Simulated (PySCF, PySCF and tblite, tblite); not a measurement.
# C3H12B2NP: a path driven as rotation about a bond, and NMR exchange, part 2 of 3

PySCF and tblite. Atoms count from 0.

## 7. Shieldings, start: BP86/pcSseg-1

Job settings and geometry (Å):

```
{"job": {"kind": "nmr", "xc": "BP86", "basis": "pcSseg-1", "pop": false}, "charge": 0, "multiplicity": 1}
C     -3.371901     0.166006    -0.348914
N     -1.938087     0.012262    -0.274490
B     -1.184235    -0.386688     0.804928
C      0.401850    -0.505472     0.710569
C      1.033743    -0.131303    -0.654841
B      2.586276    -0.314475    -0.482835
P      3.677035     1.147336    -0.061389
H     -3.796497    -0.496612    -1.108851
H     -3.641183     1.195324    -0.603324
H     -3.811737    -0.081555     0.614561
H     -1.489584     0.237515    -1.152037
H     -1.725952    -0.642841     1.814676
H      0.850606     0.123253     1.486888
H      0.698490    -1.527689     0.963225
H      0.605228    -0.784670    -1.418018
H      0.745427     0.896444    -0.892454
H      3.091914    -1.359924    -0.647987
H      4.430659     0.604513     0.960817
H      2.828144     1.857827     0.764337
```

What it wrote:

```text
coarse grid: 15560 points
cycle   1  E = -567.1949351569  dE =  3.348e-01  |g| = 6.199e-01  |ddm| = 3.722e+00
cycle   2  E = -567.0348388942  dE =  1.601e-01  |g| = 9.800e-01  |ddm| = 1.672e+00
cycle   3  E = -567.3025081591  dE = -2.677e-01  |g| = 1.301e-01  |ddm| = 1.189e+00
cycle   4  E = -567.3071528302  dE = -4.645e-03  |g| = 3.815e-02  |ddm| = 1.950e-01
cycle   5  E = -567.3074608752  dE = -3.080e-04  |g| = 1.402e-02  |ddm| = 4.014e-02
cycle   6  E = -567.3074928440  dE = -3.197e-05  |g| = 7.161e-03  |ddm| = 1.388e-02
cycle   7  E = -567.3075052099  dE = -1.237e-05  |g| = 1.438e-03  |ddm| = 6.018e-03
cycle   8  E = -567.3075057190  dE = -5.091e-07  |g| = 3.535e-04  |ddm| = 1.734e-03
final grid: 143424 points
cycle   9  E = -567.3568377448  dE = -8.120e-05  |g| = 7.995e-03  |ddm| = 4.765e-02
cycle  10  E = -567.3568056511  dE =  3.209e-05  |g| = 1.301e-02  |ddm| = 2.102e-02
cycle  11  E = -567.3568544831  dE = -4.883e-05  |g| = 1.469e-03  |ddm| = 1.502e-02
cycle  12  E = -567.3568551864  dE = -7.033e-07  |g| = 3.621e-04  |ddm| = 2.491e-03
cycle  13  E = -567.3568552213  dE = -3.492e-08  |g| = 9.911e-05  |ddm| = 4.306e-04
cycle  14  E = -567.3568552236  dE = -2.250e-09  |g| = 4.014e-05  |ddm| = 1.202e-04
cycle  15  E = -567.3568552240  dE = -4.210e-10  |g| = 1.136e-05  |ddm| = 4.626e-05
converged SCF energy = -567.3568552240

GIAO shielding tensors (ppm)
atom      isotropic    diamagn.    paramagn.     s11        s22        s33       span
  0 C      142.507     240.545     -98.038    120.966    124.726    181.830     60.865
  1 N      133.017     324.806    -191.789     28.099    159.972    210.980    182.882
  2 B       57.866     197.461    -139.596     17.185     50.834    105.577     88.392
  3 C      167.366     254.790     -87.424    143.980    174.326    183.790     39.810
  4 C      156.222     252.282     -96.061    136.363    159.010    173.292     36.928
  5 B        6.573     195.479    -188.907    -90.094    -18.125    127.937    218.031
  6 P      497.449     968.487    -471.038    430.699    475.082    586.567    155.868
  7 H       28.478      26.286       2.192     23.937     26.629     34.868     10.931
  8 H       28.475      26.881       1.593     23.901     26.737     34.786     10.885
  9 H       28.377      27.093       1.283     25.226     27.256     32.648      7.422
 10 H       27.180      37.397     -10.216     20.689     29.661     31.191     10.501
 11 H       26.543      32.587      -6.044     24.968     26.007     28.655      3.686
 12 H       31.248      34.723      -3.475     26.087     31.315     36.343     10.256
 13 H       30.979      33.555      -2.576     26.356     29.453     37.127     10.772
 14 H       30.020      34.264      -4.245     26.155     28.929     34.974      8.820
 15 H       30.192      35.677      -5.485     25.811     30.845     33.918      8.107
 16 H       23.078      30.115      -7.037     15.792     26.335     27.106     11.314
 17 H       28.974      29.805      -0.831     24.983     25.764     36.176     11.193
 18 H       29.269      32.490      -3.221     24.890     28.594     34.322      9.432
```

It took 1.8 min on 1 thread of Intel Xeon at 2.50GHz, shared host; peak memory 0.69 GiB.

In short: HOMO -6.27 eV, LUMO -2.10 eV; dipole 2.27 D.

## 8. Shieldings, saddle of leg 1: BP86/pcSseg-1

Job settings and geometry (Å):

```
{"job": {"kind": "nmr", "xc": "BP86", "basis": "pcSseg-1", "pop": false}, "charge": 0, "multiplicity": 1}
C     -2.866203     0.666550    -0.303769
N     -1.983138    -0.474362    -0.501023
B     -1.189360    -0.904669     0.647853
C      0.382660    -0.773521     0.622133
C      0.996464    -0.309771    -0.721754
B      2.544903    -0.132348    -0.500908
P      3.257950     1.549216    -0.094898
H     -3.360391     0.907068    -1.245483
H     -2.263615     1.522772    -0.002230
H     -3.636158     0.504520     0.466463
H     -2.527867    -1.247174    -0.870501
H     -1.704098    -1.332132     1.626768
H      0.667048    -0.064275     1.409727
H      0.843417    -1.719002     0.924301
H      0.746117    -1.059627    -1.472909
H      0.488594     0.611491    -1.012227
H      3.282969    -1.036922    -0.618285
H      4.080503     1.221942     0.965971
H      2.240205     2.070244     0.680770
```

What it wrote:

```text
coarse grid: 15560 points
cycle   1  E = -567.1360274665  dE =  3.194e-01  |g| = 6.629e-01  |ddm| = 3.746e+00
cycle   2  E = -566.9171633406  dE =  2.189e-01  |g| = 1.129e+00  |ddm| = 2.379e+00
cycle   3  E = -567.2528761392  dE = -3.357e-01  |g| = 1.217e-01  |ddm| = 1.792e+00
cycle   4  E = -567.2565428518  dE = -3.667e-03  |g| = 4.597e-02  |ddm| = 2.123e-01
cycle   5  E = -567.2569873939  dE = -4.445e-04  |g| = 1.400e-02  |ddm| = 5.364e-02
cycle   6  E = -567.2570271582  dE = -3.976e-05  |g| = 5.756e-03  |ddm| = 2.122e-02
cycle   7  E = -567.2570354099  dE = -8.252e-06  |g| = 1.254e-03  |ddm| = 8.285e-03
final grid: 143424 points
cycle   8  E = -567.3047712119  dE = -6.123e-05  |g| = 7.689e-03  |ddm| = 3.662e-02
cycle   9  E = -567.3047453420  dE =  2.587e-05  |g| = 1.274e-02  |ddm| = 2.274e-02
cycle  10  E = -567.3047857456  dE = -4.040e-05  |g| = 1.120e-03  |ddm| = 1.508e-02
cycle  11  E = -567.3047861064  dE = -3.609e-07  |g| = 3.748e-04  |ddm| = 1.624e-03
cycle  12  E = -567.3047860833  dE =  2.310e-08  |g| = 6.117e-05  |ddm| = 3.424e-04
cycle  13  E = -567.3047860842  dE = -8.708e-10  |g| = 2.396e-05  |ddm| = 9.468e-05
converged SCF energy = -567.3047860842

GIAO shielding tensors (ppm)
atom      isotropic    diamagn.    paramagn.     s11        s22        s33       span
  0 C      150.426     242.761     -92.335    119.497    149.924    181.856     62.359
  1 N      205.216     319.943    -114.728    142.727    177.640    295.280    152.553
  2 B       11.637     192.465    -180.829    -52.933     -5.777     93.620    146.553
  3 C      152.954     255.483    -102.529    114.759    170.890    173.213     58.455
  4 C      153.932     249.426     -95.494    131.554    158.839    171.402     39.847
  5 B        3.207     196.083    -192.876    -94.577    -23.907    128.107    222.684
  6 P      497.400     968.398    -470.998    432.123    472.881    587.195    155.072
  7 H       28.278      27.530       0.747     24.388     26.728     33.718      9.330
  8 H       29.394      30.808      -1.414     24.298     28.774     35.110     10.812
  9 H       28.635      26.615       2.020     23.886     26.449     35.570     11.684
 10 H       32.089      31.040       1.049     23.536     30.350     42.380     18.844
 11 H       23.869      30.728      -6.859     21.272     24.766     25.569      4.297
 12 H       30.731      34.005      -3.275     26.451     31.070     34.672      8.221
 13 H       30.097      32.354      -2.257     25.526     29.059     35.706     10.180
 14 H       29.690      32.424      -2.734     25.889     28.288     34.893      9.004
 15 H       29.485      34.143      -4.659     25.155     30.695     32.604      7.449
 16 H       22.841      29.908      -7.067     15.300     26.075     27.149     11.850
 17 H       28.954      29.743      -0.789     24.979     25.736     36.147     11.168
 18 H       29.257      32.443      -3.186     24.991     28.587     34.193      9.202
```

Wall time 96 s (1 thread of Intel Xeon at 2.50GHz, shared host); peak memory 0.65 GiB.

In short: HOMO -5.07 eV, LUMO -2.20 eV; dipole 2.33 D.

## 9. Shieldings, end: BP86/pcSseg-1

Job settings and geometry (Å):

```
{"job": {"kind": "nmr", "xc": "BP86", "basis": "pcSseg-1", "pop": false}, "charge": 0, "multiplicity": 1}
C     -2.246349     0.951176    -0.063027
N     -2.266153    -0.494263    -0.083232
B     -1.250673    -1.388759     0.186496
C      0.219205    -0.907123     0.572942
C      1.030510    -0.584754    -0.717347
B      2.427994    -0.065321    -0.221133
P      2.753041     1.772004    -0.055561
H     -3.001448     1.339122     0.626717
H     -2.453455     1.355686    -1.058208
H     -1.269568     1.303553     0.256176
H     -3.176056    -0.843866    -0.349452
H     -1.497953    -2.532084     0.084360
H      0.213587    -0.018987     1.211588
H      0.756593    -1.678998     1.126781
H      1.081595    -1.497088    -1.313722
H      0.469098     0.151352    -1.297894
H      3.297581    -0.810526     0.030978
H      3.315625     1.809067     1.205506
H      1.506850     2.210485     0.348257
```

What it wrote:

```text
coarse grid: 15560 points
cycle   1  E = -567.1923269717  dE =  3.317e-01  |g| = 6.157e-01  |ddm| = 3.727e+00
cycle   2  E = -567.0252166173  dE =  1.671e-01  |g| = 9.911e-01  |ddm| = 1.686e+00
cycle   3  E = -567.2988871839  dE = -2.737e-01  |g| = 1.267e-01  |ddm| = 1.199e+00
cycle   4  E = -567.3033506772  dE = -4.463e-03  |g| = 3.386e-02  |ddm| = 1.915e-01
cycle   5  E = -567.3036210417  dE = -2.704e-04  |g| = 9.554e-03  |ddm| = 4.282e-02
cycle   6  E = -567.3036399921  dE = -1.895e-05  |g| = 4.306e-03  |ddm| = 1.130e-02
cycle   7  E = -567.3036444863  dE = -4.494e-06  |g| = 1.112e-03  |ddm| = 4.522e-03
final grid: 143424 points
cycle   8  E = -567.3529329320  dE = -7.015e-05  |g| = 7.793e-03  |ddm| = 3.792e-02
cycle   9  E = -567.3529005951  dE =  3.234e-05  |g| = 1.329e-02  |ddm| = 1.981e-02
cycle  10  E = -567.3529485066  dE = -4.791e-05  |g| = 1.489e-03  |ddm| = 1.373e-02
cycle  11  E = -567.3529490794  dE = -5.728e-07  |g| = 4.551e-04  |ddm| = 1.736e-03
cycle  12  E = -567.3529491180  dE = -3.860e-08  |g| = 1.496e-04  |ddm| = 4.475e-04
cycle  13  E = -567.3529491233  dE = -5.274e-09  |g| = 4.832e-05  |ddm| = 1.809e-04
cycle  14  E = -567.3529491239  dE = -5.758e-10  |g| = 1.181e-05  |ddm| = 5.222e-05
converged SCF energy = -567.3529491239

GIAO shielding tensors (ppm)
atom      isotropic    diamagn.    paramagn.     s11        s22        s33       span
  0 C      148.288     248.539    -100.251    124.793    141.495    178.576     53.783
  1 N      133.873     318.689    -184.816     32.101    164.817    204.699    172.598
  2 B       58.301     196.363    -138.062     18.125     47.663    109.116     90.991
  3 C      172.370     254.040     -81.670    159.408    175.566    182.136     22.729
  4 C      155.642     251.108     -95.466    135.084    158.827    173.014     37.931
  5 B        8.082     195.797    -187.716    -86.507    -16.035    126.787    213.294
  6 P      498.431     968.690    -470.259    436.170    473.799    585.325    149.155
  7 H       28.779      28.393       0.386     24.389     26.826     35.121     10.732
  8 H       28.692      30.015      -1.323     25.137     26.398     34.542      9.405
  9 H       28.305      33.759      -5.454     23.541     29.922     31.453      7.913
 10 H       27.170      29.305      -2.135     20.435     27.484     33.591     13.156
 11 H       26.723      30.868      -4.145     25.199     26.786     28.184      2.984
 12 H       31.268      35.551      -4.283     28.507     30.266     35.030      6.524
 13 H       30.978      32.650      -1.672     26.605     28.496     37.833     11.228
 14 H       29.823      31.597      -1.773     26.323     27.405     35.742      9.418
 15 H       30.288      34.774      -4.486     27.702     29.332     33.829      6.127
 16 H       23.162      29.846      -6.684     16.139     26.361     26.988     10.849
 17 H       28.943      30.204      -1.261     24.929     25.863     36.038     11.109
 18 H       29.219      32.807      -3.588     24.567     28.500     34.589     10.021
```

It took 1.7 min on 1 thread of Intel Xeon at 2.50GHz, shared host; peak memory 0.7 GiB.

Key values: HOMO -6.29 eV, LUMO -2.12 eV; dipole 2.67 D.

## 10. Kinetics and line shapes

Job settings and geometry (Å):

```
{"job": {"smiles": "CNBCCBP", "charge": 0, "mult": 1, "motion": "rotation", "what": "aminoborane", "atoms": [2, 1], "drives": [{"terms": [["t", [3, 2, 1, 0], 0.25], ["t", [3, 2, 1, 10], 0.25], ["t", [11, 2, 1, 0], 0.25], ["t", [11, 2, 1, 10], 0.25]], "by": 180, "n": 12}], "flip": [2, 1], "study": "path", "level": {"kind": "nmr", "xc": "BP86", "basis": "pcSseg-1"}, "fields": [250, 360, 900], "first": 1, "seed": 298, "kind": "path"}, "charge": 0, "multiplicity": 1}
C     -3.371901     0.166006    -0.348914
N     -1.938087     0.012262    -0.274490
B     -1.184235    -0.386688     0.804928
C      0.401850    -0.505472     0.710569
C      1.033743    -0.131303    -0.654841
B      2.586276    -0.314475    -0.482835
P      3.677035     1.147336    -0.061389
H     -3.796497    -0.496612    -1.108851
H     -3.641183     1.195324    -0.603324
H     -3.811737    -0.081555     0.614561
H     -1.489584     0.237515    -1.152037
H     -1.725952    -0.642841     1.814676
H      0.850606     0.123253     1.486888
H      0.698490    -1.527689     0.963225
H      0.605228    -0.784670    -1.418018
H      0.745427     0.896444    -0.892454
H      3.091914    -1.359924    -0.647987
H      4.430659     0.604513     0.960817
H      2.828144     1.857827     0.764337
```

What it wrote:

```text
stationary points (kcal/mol above the start)
  n  kind          group   xTB      DFT    lowest mode
  0  minimum      C1       0.00     0.00      43.3
  1  saddle       C1      27.51    32.53    -401.7
  2  minimum      C1       1.21     1.59      35.0

GFN2-xTB energies: T/K, barrier G, reaction G (kcal/mol), k forward, k back (1/s)
 150.00    25.06     1.36   9.78e-25   9.38e-23
 200.00    24.97     1.36   2.14e-15   6.56e-14
 250.00    24.90     1.37   8.92e-10    1.4e-08
 298.15    24.83     1.38   3.89e-06   3.98e-05
 350.00    24.77     1.39    0.00249     0.0185
 400.00    24.71     1.41      0.262       1.55
 500.00    24.62     1.46        181        785

BP86/pcSseg-1 + D3(BJ) energies: T/K, barrier G, reaction G (kcal/mol), k forward, k back (1/s)
 150.00    30.08     1.74   4.73e-32   1.62e-29
 200.00    29.99     1.74   6.99e-21   5.57e-19
 250.00    29.92     1.75   3.64e-14   1.23e-12
 298.15    29.85     1.76   8.13e-10   1.58e-08
 350.00    29.79     1.77   1.83e-06   2.34e-05
 400.00    29.73     1.79   0.000474    0.00451
 500.00    29.64     1.84       1.16       7.35
```

Barriers by level (kcal/mol; entropies in cal/(mol K)). Zero-point and thermal terms come from xTB in every row. ΔG‡ leaves symmetry out; the rate counts one path; effective ΔG‡, where given, is the barrier that would give that rate by Eyring's equation alone:

| level | ΔE‡ | with zero-point | ΔH‡ | ΔS‡ | ΔG‡ (298 K) | ΔE of reaction | k at 298 K (1/s) | effective ΔG‡ |
| --- | --- | --- | --- | --- | --- | --- | --- | --- |
| GFN2-xTB | 27.51 | 25.31 | 25.29 | 1.5 | 24.83 | 1.21 | 3.9e-06 | 24.83 |
| BP86/pcSseg-1 + D3(BJ) | 32.53 | 30.33 | 30.31 | 1.5 | 29.85 | 1.59 | 8.1e-10 | 29.85 |

Sites that the driver pairs across this motion, and where their lines would merge (no couplings; faster rotations or exchange between molecules can average them sooner):

| nucleus | sites: shielding (ppm) | proton frequency (MHz) | spread (Hz) | coalescence (K) | lines at 298 K |
| --- | --- | --- | --- | --- | --- |
| ¹³C | C0: 142.5; C0 (end): 148.3 | 900 | 1308 | 624 | – |
| ¹³C | C3: 167.4; C3 (end): 172.4 | 900 | 1133 | 621 | – |
| ¹¹B | B5: 6.6; B5 (end): 8.1 | 900 | 436 | 597 | – |
| ³¹P | P6: 497.4; P6 (end): 498.4 | 900 | 358 | 592 | – |
| ¹H | H14: 30.02; H14 (end): 29.82 | 900 | 176 | 576 | – |
| ¹H | H11: 26.54; H11 (end): 26.72 | 900 | 162 | 574 | – |
| ¹H | H7, H8, H9: 28.44; H7, H8, H9 (end): 28.59 | 900 | 134 | 570 | – |
| ¹³C | C4: 156.2; C4 (end): 155.6 | 900 | 131 | 569 | – |

Rows that set an atom against itself at the end compare its shielding in the two forms.

(Continued in part 3 of 3.)
